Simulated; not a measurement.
# ThS2 (111): surface energy and levels

Computed with an electronic-structure code (DFT PBE, scalar-relativistic, plane waves, PAW, unless a step's input says otherwise).

### Step 1. The structure to begin with

The structure is cubic, space group Fm-3m (No. 225). The conventional cell has a = 6.676 Å, b = 6.676 Å, c = 6.676 Å, α = 90.00°, β = 90.00°, γ = 90.00°. Th (site symmetry m-3m) has 8 S at 2.89 Å as nearest neighbours. S (site symmetry -43m) has 4 Th at 2.89 Å as nearest neighbours.

Coordinates:

```
CELL_PARAMETERS angstrom
0.00000 3.33783 3.33783
3.33783 0.00000 3.33783
3.33783 3.33783 0.00000
ATOMIC_POSITIONS crystal
Th 0.00000 0.00000 0.00000
S 0.25000 0.25000 0.25000
S 0.75000 0.75000 0.75000
```

This cell was relaxed beforehand with the same method: volume 24.79 Å³/atom, gap on the mesh 2.60 eV.

### Step 2. Band edges and mean potential of the bulk

input.yaml reads:

```yaml
crystal:
  lattice:
    - [0.0, 3.3378320244, 3.3378320244]
    - [3.3378320244, 0.0, 3.3378320244]
    - [3.3378320244, 3.3378320244, 0.0]
  atoms:
    - { symbol: Th, position: [0.0, 0.0, 0.0] }
    - { symbol: S, position: [0.25, 0.25, 0.25] }
    - { symbol: S, position: [0.75, 0.75, 0.75] }
basis:
  ecutwfc: 420
kpoints:
  mp_grid: { grid: [6, 6, 6] }
  band_path: { path: [VBM, CBM], npoints: 2 }
hamiltonian:
  xc: pbe
scf:
  occupations: { method: gaussian, width: 0.02 }
output:
  forces: true
  stress: true
  eigenvalues: true
```

The run is started by

```bash
$ dft run input.yaml --threads 2 --pin off --max-ram 5632MiB --backend cpu --events-out ev --progress --plain --runs-dir out
```

**Question.** How long does this run take on 2 threads of Arm Neoverse V1, shared host, and how much memory does it need?

About 3.3 s, with a peak of 0.33 GiB.
